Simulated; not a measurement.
# NbSnO4: what a guessed cell relaxes into

Where does this trial cell of NbSnO4 go when cell and atoms are let free?

Method: DFT PBE, scalar-relativistic, plane waves, PAW.

1 further run of the same task is left out (set aside as unsound or not needed).

### 1 The starting structure

Symmetry: P4/mmm, No. 123, tetragonal system. The conventional cell has a = 4.158 Å, b = 4.158 Å, c = 6.649 Å, α = 90.00°, β = 90.00°, γ = 90.00°. Nb (site symmetry 4/mmm) is surrounded by 6 O at 2.08 to 2.10 Å. Sn (site symmetry 4/mmm) has 8 O at 3.19 Å as nearest neighbours. O (site symmetry 4mm) is surrounded by 1 Nb at 2.10 Å. Around O (site symmetry mmm) lie 2 Nb at 2.08 Å.

Coordinates:

```
CELL_PARAMETERS angstrom
4.15800 0.00000 0.00000
0.00000 4.15800 0.00000
0.00000 0.00000 6.64949
ATOMIC_POSITIONS crystal
Nb 0.00000 0.00000 0.00000
Sn 0.50000 0.50000 0.50000
O 0.00000 0.00000 0.68419
O 0.50000 0.00000 0.00000
O 0.00000 0.50000 0.00000
O 0.00000 0.00000 0.31581
```

Recipe of the guess: perovskite family, Dion-Jacobson layers, n = 1 (P4/mmm, No. 123). Its size is a rough estimate.

### 2 The guess as it stands, on a coarse mesh

File input.yaml:

```yaml
crystal:
  lattice:
    - [4.158, 0.0, 0.0]
    - [0.0, 4.158, 0.0]
    - [0.0, 0.0, 6.64948974]
  atoms:
    - { symbol: Nb, position: [0.0, 0.0, 0.0] }
    - { symbol: Sn, position: [0.5, 0.5, 0.5] }
    - { symbol: O, position: [0.0, 0.0, 0.68418629] }
    - { symbol: O, position: [0.5, 0.0, 0.0] }
    - { symbol: O, position: [0.0, 0.5, 0.0] }
    - { symbol: O, position: [0.0, 0.0, 0.31581371] }
basis:
  ecutwfc: 420
kpoints:
  mp_grid: { grid: [4, 4, 4] }
hamiltonian:
  xc: pbe
scf:
  occupations: { method: gaussian, width: 0.1 }
  lower_state_search: "off"
output:
  forces: true
  stress: true
  eigenvalues: true
```

Command:

```sh
dft run input.yaml --threads 1 --pin off --max-ram 2048MiB --backend cpu --events-out ev --progress --plain --runs-dir out
```

What it wrote, shortened:

```text
Warning: RAYON_NUM_THREADS=1 ignored (pool sized by the plan → 1); use --threads N
[...]
Pseudopotentials: kind: paw
Pseudopotential: Nb, paw, valence charge 13, recommended cutoff 420 eV (normal), Nb.paw
Pseudopotential: Sn, paw, valence charge 14, recommended cutoff 420 eV (normal), Sn.paw
Pseudopotential: O, paw, valence charge 6, recommended cutoff 420 eV (normal), O.paw
Functional definition: PBE
[...]
Crystal: 6 atoms, lattice volume = 114.963 Å³
Basis set: ecut = 420 eV, 2223 PW (Γ), exchange–correlation on 60×60×90 points (8 copies of the dense FFT grid, shifted against one another)
Bands: 32, of which v1, the nominal top of the filled ones, is band 26 counted from 1 (25 counted from 0)
Symmetry: 16 space group operations
Space group: P4/mmm (ITA 123), of the structure as read, at distance tolerance 4.9e-5 Å
k-points: 18 of 64
[...]
SCF iter   1: F=—  HF=-12843.645964 eV  |F-HF|=—  |Δ(HF+E_count)|=         —  Δρ=1.26e-2  dr2=2.57e-1  ethr=1.77e-3  ⟨swp⟩=6.1  Hψ=2423  notcnv=0
[...]
SCF iter   8: F=-12843.612044 eV  HF=-12843.612044 eV  |F-HF|=6.36e-8  |Δ(HF+E_count)|=   1.47e-6  Δρ=9.24e-6  dr2=5.43e-8  ethr=1.96e-10  ⟨swp⟩=7.5  Hψ=2939  notcnv=0
[...]
SCF converged after 8 iterations
Free energy (F): -12843.612044 eV
[...]
E sigma→0 (E₀):  -12843.599431 eV
Entropy (-TS):   -0.025227 eV (-4.204 meV/atom)
Fermi energy:    4.248434 eV
[...]
--- Forces (eV/Å), atoms counted from 1 ---
  atom   1  Nb     0.00000000     0.00000000     0.00000000
  atom   2  Sn     0.00000000    -0.00000000     0.00000000
  atom   3  O      0.00000000     0.00000000     1.48650535
  atom   4  O      0.00000000     0.00000000     0.00000000
  atom   5  O      0.00000000     0.00000000     0.00000000
  atom   6  O      0.00000000     0.00000000    -1.48650535
[...]
--- Stress (GPa, compression-positive) ---
      -19.899015       0.000000       0.000000
        0.000000     -19.899015       0.000000
        0.000000       0.000000     -14.500553
  P = ⅓ Tr σ = -18.0995 GPa (-180.995 kbar)
--- Band table (eV; the first three rows and the last of 18) ---
[...]
```

Wall time 4.8 s (1 thread of AMD EPYC 7R43 (Zen 3), shared host); peak memory 0.44 GiB.

From the probe: pressure -18.1 GPa, largest force 1.49 eV/Å, gap on this mesh none (metal). A guess like this is first relaxed loosely on the coarse mesh.

### 3 A loose first relaxation

input.yaml: that of step 2 with these lines changed.

```diff
@@ -25 +25,6 @@
   eigenvalues: true
+relax:
+  adjacent_minimum: "off"
+  f_tol: 0.04
+  max_steps: 70
+  cell: { stress_tol: 0.4 }
```

Command:

```sh
dft run input.yaml --threads 1 --pin off --max-ram 2048MiB --backend cpu --events-out ev --progress --plain --runs-dir out
```

What it wrote:

```text
Warning: RAYON_NUM_THREADS=1 ignored (pool sized by the plan → 1); use --threads N
Engine: dft, x86_64-unknown-linux-gnu
[... 5 set-up lines as earlier in the session ...]
  parameter kappa = 0.804
  parameter beta = 0.06672455060314922
  exchange = pbe_x(kappa = kappa, mu = beta*pi^2/3)
  correlation = pbe_c(beta = beta)
Crystal: 6 atoms, lattice volume = 114.963 Å³
Basis set: ecut = 420 eV, 2223 PW (Γ), exchange–correlation on 60×60×90 points (8 copies of the dense FFT grid, shifted against one another)
Bands: 32, of which v1, the nominal top of the filled ones, is band 26 counted from 1 (25 counted from 0)
[... 2 set-up lines as earlier in the session ...]
k-points: 18 of 64
Non-local potential: Nb, projectors of the file, l = 0: 3, l = 1: 2, l = 2: 2, l = 3: 1
Non-local potential: Sn, projectors of the file, l = 0: 2, l = 1: 2, l = 2: 2, l = 3: 2
Non-local potential: O, projectors of the file, l = 0: 2, l = 1: 2, l = 2: 1
PAW form: soft (Blöchl's): semilocal exchange-correlation on the pseudo side does not see the compensation charge
PAW one-centre angular grid: Nb, 590 points (default); XC on 64 Gauss nodes
PAW one-centre angular grid: Sn, 590 points (default); XC on 64 Gauss nodes
PAW one-centre angular grid: O, 110 points (default); XC on 64 Gauss nodes
Initial density: superposition of atomic densities (neutral atoms: chi_scale 0, normalization atom), corrected by the library's trained network
Initial wavefunctions: pseudopotential atomic-orbital guess
Functional: x = pbe(κ = 0.804, μ = 0.2195149727645171), c = pbe(β = 0.06672455060314922)
SCF iter   1: F=—  HF=-12843.645964 eV  |F-HF|=—  |Δ(HF+E_count)|=         —  Δρ=1.26e-2  dr2=2.57e-1  ethr=1.77e-3  ⟨swp⟩=6.1  Hψ=2423  notcnv=0
preconditioner: auto → LDOS  [metal: Δε(μ)=0.070 eV  Ē_g=12.171 eV  σ=0.100 eV  W_gap=0.36  n_scr=28 (ndim 8)  ℏωp=22.7 eV  f_vac=0.061  D(μ)=4.91/eV (n_scr^D=36)  β→1.0]
SCF iter   2: F=—  HF=-12843.621668 eV  |F-HF|=—  |Δ(HF+E_count)|=   2.43e-2  Δρ=7.45e-3  dr2=7.06e-2  ethr=5.04e-4  ⟨swp⟩=2.1  Hψ=964  notcnv=0  defer=22
SCF iter   3: F=—  HF=-12843.621168 eV  |F-HF|=—  |Δ(HF+E_count)|=   5.00e-4  Δρ=5.50e-3  dr2=6.30e-2  ethr=1.38e-4  ⟨swp⟩=2.1  Hψ=926  notcnv=0  defer=22
SCF iter   4: F=—  HF=-12843.613173 eV  |F-HF|=—  |Δ(HF+E_count)|=   7.99e-3  Δρ=2.98e-3  dr2=1.57e-2  ethr=1.24e-4  ⟨swp⟩=2.0  Hψ=839  notcnv=0  defer=22
SCF iter   5: F=—  HF=-12843.612114 eV  |F-HF|=—  |Δ(HF+E_count)|=   1.06e-3  Δρ=1.27e-3  dr2=2.80e-3  ethr=3.09e-5  ⟨swp⟩=1.2  Hψ=552  notcnv=0  defer=22
SCF iter   6: F=—  HF=-12843.611945 eV  |F-HF|=—  |Δ(HF+E_count)|=   1.69e-4  Δρ=2.34e-4  dr2=7.17e-5  ethr=5.49e-6  ⟨swp⟩=1.7  Hψ=563  notcnv=0  defer=22
SCF iter   7: F=—  HF=-12843.612043 eV  |F-HF|=—  |Δ(HF+E_count)|=   9.75e-5  Δρ=4.05e-5  dr2=1.33e-6  ethr=1.40e-7  ⟨swp⟩=2.9  Hψ=1113  notcnv=0  defer=11
SCF iter   8: F=-12843.612044 eV  HF=-12843.612044 eV  |F-HF|=6.36e-8  |Δ(HF+E_count)|=   1.47e-6  Δρ=9.24e-6  dr2=5.43e-8  ethr=1.96e-10  ⟨swp⟩=7.5  Hψ=2938  notcnv=0
SCF 1 converged in 8 iterations: F = -12843.612044 eV  dr2 = 5.43e-8
relax step   1: F+E_penalty+E_count = -12843.61204443 eV  Δ(F+E_penalty+E_count) = +0.000e0 eV  max|allowed force component| = 1.487e0 eV/Å  Δτ_max = 0.0000 Å  P = -18.100 GPa  Ω = 114.963 Å³  (8 SCF iters, dr2 threshold 1.00e-7 eV, accepted)
Crystal: 6 atoms, lattice volume = 100.987 Å³
Basis set: ecut = 420 eV, 2013 PW (Γ), exchange–correlation on 60×60×90 points (8 copies of the dense FFT grid, shifted against one another)
Initial density: handed on by an earlier stage of this run
Initial wavefunctions: those handed on with the density
iter 1 solved again at ethr=5.52e-4 eV; its pass at ethr=3.10e-3 eV (dr2=2.82e-1 eV) is discarded
SCF iter   1: F=—  HF=-12844.962685 eV  |F-HF|=—  |Δ(HF+E_count)|=         —  Δρ=1.71e-2  dr2=2.80e-1  ethr=5.52e-4  ⟨swp⟩=1.0  Hψ=3267  notcnv=0
preconditioner: auto → LDOS  [metal: Δε(μ)=0.076 eV  Ē_g=12.888 eV  σ=0.100 eV  W_gap=0.37  n_scr=20 (ndim 8)  ℏωp=24.2 eV  f_vac=0.024  D(μ)=2.64/eV (n_scr^D=16)  β→1.0]
SCF iter   2: F=—  HF=-12844.925912 eV  |F-HF|=—  |Δ(HF+E_count)|=   3.68e-2  Δρ=1.23e-2  dr2=8.88e-2  ethr=5.49e-4  ⟨swp⟩=2.0  Hψ=985  notcnv=0
SCF iter   3: F=—  HF=-12844.914390 eV  |F-HF|=—  |Δ(HF+E_count)|=   1.15e-2  Δρ=4.42e-3  dr2=2.59e-2  ethr=1.74e-4  ⟨swp⟩=2.0  Hψ=1091  notcnv=0  defer=24
SCF iter   4: F=—  HF=-12844.909398 eV  |F-HF|=—  |Δ(HF+E_count)|=   4.99e-3  Δρ=1.19e-3  dr2=2.73e-3  ethr=5.07e-5  ⟨swp⟩=2.2  Hψ=816  notcnv=0  defer=24
SCF iter   5: F=—  HF=-12844.909176 eV  |F-HF|=—  |Δ(HF+E_count)|=   2.22e-4  Δρ=5.40e-4  dr2=4.20e-4  ethr=5.35e-6  ⟨swp⟩=1.1  Hψ=546  notcnv=0  defer=24
SCF iter   6: F=—  HF=-12844.909159 eV  |F-HF|=—  |Δ(HF+E_count)|=   1.66e-5  Δρ=1.04e-4  dr2=1.03e-5  ethr=8.24e-7  ⟨swp⟩=1.7  Hψ=598  notcnv=0  defer=21
SCF iter   7: F=—  HF=-12844.909163 eV  |F-HF|=—  |Δ(HF+E_count)|=   4.32e-6  Δρ=3.17e-5  dr2=1.16e-6  ethr=2.01e-8  ⟨swp⟩=2.1  Hψ=787  notcnv=0  defer=21
SCF iter   8: F=-12844.909163 eV  HF=-12844.909163 eV  |F-HF|=2.12e-9  |Δ(HF+E_count)|=   1.05e-7  Δρ=8.07e-6  dr2=5.20e-8  ethr=1.18e-9  ⟨swp⟩=8.0  Hψ=2307  notcnv=0
SCF 2 converged in 8 iterations: F = -12844.909163 eV  dr2 = 5.20e-8
relax step   2: F+E_penalty+E_count = -12844.90916347 eV  Δ(F+E_penalty+E_count) = -1.297e0 eV  max|allowed force component| = 1.928e-1 eV/Å  Δτ_max = 0.0355 Å  P = -7.037 GPa  Ω = 100.987 Å³  energy of the carried Pulay correction = +3.858e-2 eV  (8 SCF iters, dr2 threshold 6.00e-7 eV, accepted)
Crystal: 6 atoms, lattice volume = 89.952 Å³
Basis set: ecut = 420 eV, 1773 PW (Γ), exchange–correlation on 60×60×90 points (8 copies of the dense FFT grid, shifted against one another)
iter 1 solved again at ethr=1.62e-3 eV; its pass at ethr=3.10e-3 eV (dr2=8.25e-1 eV) is discarded
SCF iter   1: F=—  HF=-12845.180321 eV  |F-HF|=—  |Δ(HF+E_count)|=         —  Δρ=2.85e-2  dr2=8.23e-1  ethr=1.62e-3  ⟨swp⟩=1.0  Hψ=3346  notcnv=0
preconditioner: auto → LDOS  [metal: Δε(μ)=0.009 eV  Ē_g=13.396 eV  σ=0.100 eV  W_gap=0.05  n_scr=20 (ndim 8)  ℏωp=25.7 eV  f_vac=0.013  D(μ)=5.83/eV (n_scr^D=50)  β→1.0]
SCF iter   2: F=—  HF=-12845.094692 eV  |F-HF|=—  |Δ(HF+E_count)|=   8.56e-2  Δρ=1.08e-2  dr2=1.32e-1  ethr=1.61e-3  ⟨swp⟩=2.0  Hψ=891  notcnv=0
SCF iter   3: F=—  HF=-12845.081696 eV  |F-HF|=—  |Δ(HF+E_count)|=   1.30e-2  Δρ=8.01e-3  dr2=3.88e-2  ethr=2.60e-4  ⟨swp⟩=2.0  Hψ=1001  notcnv=0  defer=32
SCF iter   4: F=—  HF=-12845.077548 eV  |F-HF|=—  |Δ(HF+E_count)|=   4.15e-3  Δρ=2.27e-3  dr2=6.93e-3  ethr=7.61e-5  ⟨swp⟩=2.1  Hψ=811  notcnv=0  defer=32
SCF iter   5: F=—  HF=-12845.077168 eV  |F-HF|=—  |Δ(HF+E_count)|=   3.80e-4  Δρ=1.01e-3  dr2=9.66e-4  ethr=1.36e-5  ⟨swp⟩=2.0  Hψ=662  notcnv=0  defer=32
SCF iter   6: F=—  HF=-12845.077184 eV  |F-HF|=—  |Δ(HF+E_count)|=   1.63e-5  Δρ=7.59e-4  dr2=5.46e-4  ethr=1.89e-6  ⟨swp⟩=2.3  Hψ=803  notcnv=0  defer=32
SCF iter   7: F=—  HF=-12845.077367 eV  |F-HF|=—  |Δ(HF+E_count)|=   1.82e-4  Δρ=4.38e-4  dr2=2.27e-4  ethr=1.07e-6  ⟨swp⟩=1.0  Hψ=547  notcnv=0  defer=31
SCF iter   8: F=—  HF=-12845.077349 eV  |F-HF|=—  |Δ(HF+E_count)|=   1.78e-5  Δρ=1.68e-4  dr2=3.37e-5  ethr=4.45e-7  ⟨swp⟩=1.0  Hψ=544  notcnv=0  defer=30
SCF iter   9: F=—  HF=-12845.077346 eV  |F-HF|=—  |Δ(HF+E_count)|=   2.99e-6  Δρ=2.56e-5  dr2=8.05e-7  ethr=6.61e-8  ⟨swp⟩=1.0  Hψ=543  notcnv=0  defer=30
SCF iter  10: F=-12845.077346 eV  HF=-12845.077346 eV  |F-HF|=1.00e-9  |Δ(HF+E_count)|=   6.73e-8  Δρ=2.45e-6  dr2=2.26e-9  ethr=1.18e-9  ⟨swp⟩=8.1  Hψ=2143  notcnv=0
SCF 3 converged in 10 iterations: F = -12845.077346 eV  dr2 = 2.26e-9
relax step   3: F+E_penalty+E_count = -12845.07734567 eV  Δ(F+E_penalty+E_count) = -1.682e-1 eV  max|allowed force component| = 9.256e-2 eV/Å  Δτ_max = 0.0856 Å  P = +4.636 GPa  Ω = 89.952 Å³  energy of the carried Pulay correction = +7.278e-2 eV  (10 SCF iters, dr2 threshold 6.00e-7 eV, accepted)
[... 12 lines left out ...]
relax step   4: F+E_penalty+E_count = -12845.11795911 eV  Δ(F+E_penalty+E_count) = -4.061e-2 eV  max|allowed force component| = 6.644e-2 eV/Å  Δτ_max = 0.0349 Å  P = -0.360 GPa  Ω = 94.073 Å³  energy of the carried Pulay correction = +5.958e-2 eV  (7 SCF iters, dr2 threshold 6.00e-7 eV, accepted)
[... 10 lines left out ...]
relax step   5: F+E_penalty+E_count = -12845.12005808 eV  Δ(F+E_penalty+E_count) = -2.099e-3 eV  max|allowed force component| = 3.558e-2 eV/Å  Δτ_max = 0.0030 Å  P = +0.011 GPa  Ω = 93.763 Å³  energy of the carried Pulay correction = +6.056e-2 eV  (5 SCF iters, dr2 threshold 6.00e-7 eV, accepted)
[... 11 lines left out ...]
relax step   6: F+E_penalty+E_count = -12845.09904172 eV  Δ(F+E_penalty+E_count) = +2.102e-2 eV  max|allowed force component| = 3.467e-2 eV/Å  Δτ_max = 0.0000 Å  P = -0.462 GPa  Ω = 93.763 Å³  stress off target by 5.61e-1 GPa  SCF on the basis re-selected at this cell (its energy is not comparable with the rows above)  (6 SCF iters)
[... 11 lines left out ...]
relax step   7: F+E_penalty+E_count = -12845.10124936 eV  Δ(F+E_penalty+E_count) = -2.208e-3 eV  max|allowed force component| = 2.225e-3 eV/Å  Δτ_max = 0.0052 Å  P = +0.024 GPa  Ω = 93.317 Å³  energy of the carried Pulay correction = +1.426e-3 eV  (5 SCF iters, dr2 threshold 6.00e-7 eV, accepted)
iter 1 solved again at ethr=9.09e-8 eV; its pass at ethr=3.10e-3 eV (dr2=4.64e-5 eV) is discarded
SCF iter   1: F=—  HF=-12845.100245 eV  |F-HF|=—  |Δ(HF+E_count)|=         —  Δρ=4.75e-5  dr2=6.26e-7  ethr=9.09e-8  ⟨swp⟩=4.0  Hψ=4072  notcnv=0
preconditioner: auto → LDOS  [insulator: Δε(μ)=0.113 eV  Ē_g=13.196 eV  σ=0.100 eV  W_gap=0.54  n_scr=20 (ndim 8)  ℏωp=25.2 eV  f_vac=0.026  D(μ)=4.05/eV (n_scr^D=36)  ε∞_Penn≈4.6  β→1.0]
SCF iter   2: F=—  HF=-12845.099767 eV  |F-HF|=—  |Δ(HF+E_count)|=   4.78e-4  Δρ=1.96e-5  dr2=1.46e-7  ethr=1.23e-9  ⟨swp⟩=3.0  Hψ=1162  notcnv=0
SCF iter   3: F=—  HF=-12845.099767 eV  |F-HF|=—  |Δ(HF+E_count)|=   1.11e-8  Δρ=5.26e-6  dr2=6.93e-9  ethr=2.87e-10  ⟨swp⟩=2.0  Hψ=849  notcnv=0
SCF iter   4: F=-12845.099767 eV  HF=-12845.099767 eV  |F-HF|=2.40e-9  |Δ(HF+E_count)|=   5.87e-9  Δρ=1.90e-6  dr2=2.86e-9  ethr=7.53e-12  ⟨swp⟩=5.4  Hψ=2081  notcnv=0
SCF 8 converged in 4 iterations: F = -12845.099767 eV  dr2 = 2.86e-9
relax step   8: F+E_penalty+E_count = -12845.09976688 eV  Δ(F+E_penalty+E_count) = +1.482e-3 eV  max|allowed force component| = 2.356e-3 eV/Å  Δτ_max = 0.0000 Å  P = +0.005 GPa  Ω = 93.317 Å³  stress off target by 3.90e-2 GPa  SCF on the basis re-selected at this cell (its energy is not comparable with the rows above)  (4 SCF iters)
basis re-selected at this cell: Δ(F+E_penalty+E_count) = +1.482e-3 eV, ΔP = -0.019 GPa vs the last step (what re-selecting the basis moved, of the pressure what is left beyond the Pulay correction that the steps carried, after the strain that the cell walked since its last selection, with what the two solves' SCF thresholds leave and, on support functions, any second-order correction that the steps lacked; it is no measure of the basis error at this ecutwfc). This SCF's stress stands 3.90e-2 GPa from its target on what of the cell is left free (relax.cell.stress_tol is 4.00e-1 GPa) and its largest allowed force component is 2.36e-3 eV/Å (relax.f_tol is 4.00e-2 eV/Å): within both
SCF converged after 4 iterations
Free energy (F): -12845.099767 eV
Harris-Foulkes:  -12845.099767 eV  (|F-HF|=2.40e-9)
Internal energy: -12845.079530 eV  (E = F + TS)
E sigma→0 (E₀):  -12845.089648 eV
Entropy (-TS):   -0.020237 eV (-3.373 meV/atom)
Fermi energy:    6.405460 eV
--- Per-component energies (eV) ---
  E_band       = -361.801763
  E_kinetic    = 1270.374242
  E_local      = -3589.989435  (includes V_loc(G=0)·N_el)
  E_nonlocal   = 272.975473
  E_hartree    = 1479.536937
  E_xc         = -851.047798
  E_vxc        = -681.584061  (∫ρ·V_xc dr)
  E_paw        = -7833.044787  (= ΣΔE_a)
  E_vpaw       = -592.661044  (= ΣTr[D̂ρ^β])
  E_aug_tail   = 0.009552  (compensation charges beyond the density's cutoff)
  E_ewald      = -3593.893713
  E_smearing   = -0.020237  (= −TS)
  E_closure    = -0.000000  (closes the sum)
  Σ components = -12845.099767   (vs F -12845.099767, Δ=0.00e0)
--- Forces (eV/Å), atoms counted from 1 ---
  atom   1  Nb     0.00000000    -0.00000000     0.00000000
  atom   2  Sn    -0.00000000     0.00000000     0.00000000
  atom   3  O      0.00000000     0.00000000     0.00235566
  atom   4  O      0.00000000     0.00000000     0.00000000
  atom   5  O      0.00000000    -0.00000000     0.00000000
  atom   6  O      0.00000000     0.00000000    -0.00235566
  max |Σ_I F_I| component: 4.73e-30 eV/Å
--- Stress (GPa, compression-positive) ---
        0.026975       0.000000       0.000000
        0.000000       0.026975       0.000000
        0.000000       0.000000      -0.038961
  P = ⅓ Tr σ = 0.0050 GPa (0.050 kbar)
--- Band table (eV; the first three rows and the last of 18) ---
  k-point 0: bands = ["-47.7217", "-23.9199", "-23.9199", "-23.9085", "-14.8718", "-14.8383", "-14.8337", "-14.8337", "-14.7737", "-10.6759", "-10.3475", "-10.1322", "-8.8321", "0.4410", "3.1072", "4.2318", "4.3635", "4.3635", "4.9218", "4.9218", "5.2544", "5.2544", "5.4710", "6.0292", "6.0292", "6.9375", "8.8460", "9.2180", "10.1533", "10.1533", "12.1378", "12.1378"]
  k-point 1: bands = ["-47.7217", "-23.9200", "-23.9200", "-23.9089", "-14.8716", "-14.8383", "-14.8337", "-14.8337", "-14.7737", "-10.6552", "-10.3476", "-9.9890", "-9.0568", "0.5593", "3.3298", "4.2628", "4.2628", "4.5178", "4.7546", "4.7546", "5.4668", "5.6304", "5.6304", "6.0442", "6.0442", "6.3010", "8.7322", "8.8461", "9.8974", "9.8974", "12.2048", "12.2048"]
  k-point 2: bands = ["-47.7217", "-23.9199", "-23.9199", "-23.9093", "-14.8715", "-14.8383", "-14.8337", "-14.8337", "-14.7737", "-10.6388", "-10.3476", "-9.6693", "-9.4518", "0.6551", "3.8409", "4.1670", "4.1670", "4.6909", "4.7042", "4.7042", "5.4628", "5.5830", "5.8626", "5.8626", "6.0985", "6.0985", "8.2475", "8.8462", "9.6410", "9.6410", "12.2579", "12.2579"]
  k-point 17: bands = ["-47.7141", "-24.1328", "-24.1328", "-23.8914", "-14.8514", "-14.8427", "-14.8427", "-14.8065", "-14.7875", "-9.4704", "-9.3986", "-8.8721", "-8.8721", "0.8548", "1.6904", "1.8549", "1.9855", "2.2208", "2.2208", "4.2599", "4.9183", "5.1950", "5.1950", "5.2908", "5.2908", "6.8815", "9.5633", "9.8676", "9.8676", "12.5148", "12.5148", "13.1195"]
--- Relaxed structure (6 steps of the walk, 6 accepted, 2 SCFs on fresh bases) ---
  F+E_penalty+E_count = -12845.09976688 eV   max|allowed force component| = 2.356e-3 eV/Å   (the final SCF, on the basis selected at the relaxed cell)
  cell:  # Å, volume = 93.3171 Å³
    - [3.8435270140475266, -1.317536112092778e-33, 0.0]
    - [2.635072224185556e-33, 3.8435270140475266, 0.0]
    - [0.0, 0.0, 6.316862068114175]
  atoms:
    - { symbol: Nb, position: [-2.846637581485281e-33, 5.162600810922574e-35, 1.7392046044692015e-19] }
    - { symbol: Sn, position: [0.5, 0.5, 0.5] }
    - { symbol: O, position: [-1.2107384495241903e-34, 1.3847349838642793e-34, 0.6806794972077956] }
    - { symbol: O, position: [0.5, -4.1011314853123274e-35, 1.7392046044692015e-19] }
    - { symbol: O, position: [2.5205373176458145e-33, 0.5, 1.7392046044692015e-19] }
    - { symbol: O, position: [1.7999745467521524e-34, 9.215483690525343e-35, 0.3193205027922046] }
```

Wall time 54 s (1 thread of AMD EPYC 7R43 (Zen 3), shared host); peak memory 0.46 GiB.

Step by step:

```csv
step,energy from step 1 (eV/cell),largest force component (eV/Å),pressure (GPa),volume (Å³)
1,0.0000,1.4865,-18.10,114.96
2,-1.2971,0.1928,-7.04,100.99
3,-1.4653,0.0926,4.64,89.95
4,-1.5059,0.0664,-0.36,94.07
5,-1.5080,0.0356,0.01,93.76
6,-1.4870,0.0347,-0.46,93.76
7,-1.4892,0.0022,0.02,93.32
8,-1.4877,0.0024,0.00,93.32
```

Step 1 is the start. Steps 6, 8 each repeat the geometry before them on a plane-wave basis chosen anew, so the energy can jump there without any move.

|  | before | after | change |
| --- | --- | --- | --- |
| a (Å) | 4.158 | 3.844 | -7.6 % |
| b (Å) | 4.158 | 3.844 | -7.6 % |
| c (Å) | 6.649 | 6.317 | -5.0 % |
| volume (Å³/atom) | 19.16 | 15.55 | -18.8 % |
| shortest distance (Å) | 2.079 | 1.922 | -7.6 % |
| space group (0.01 Å) | P4/mmm | P4/mmm | same |

The run keeps the 16 symmetry operations of the start, so it could not have lowered the symmetry.

(Part 1 of 2 ends here.)
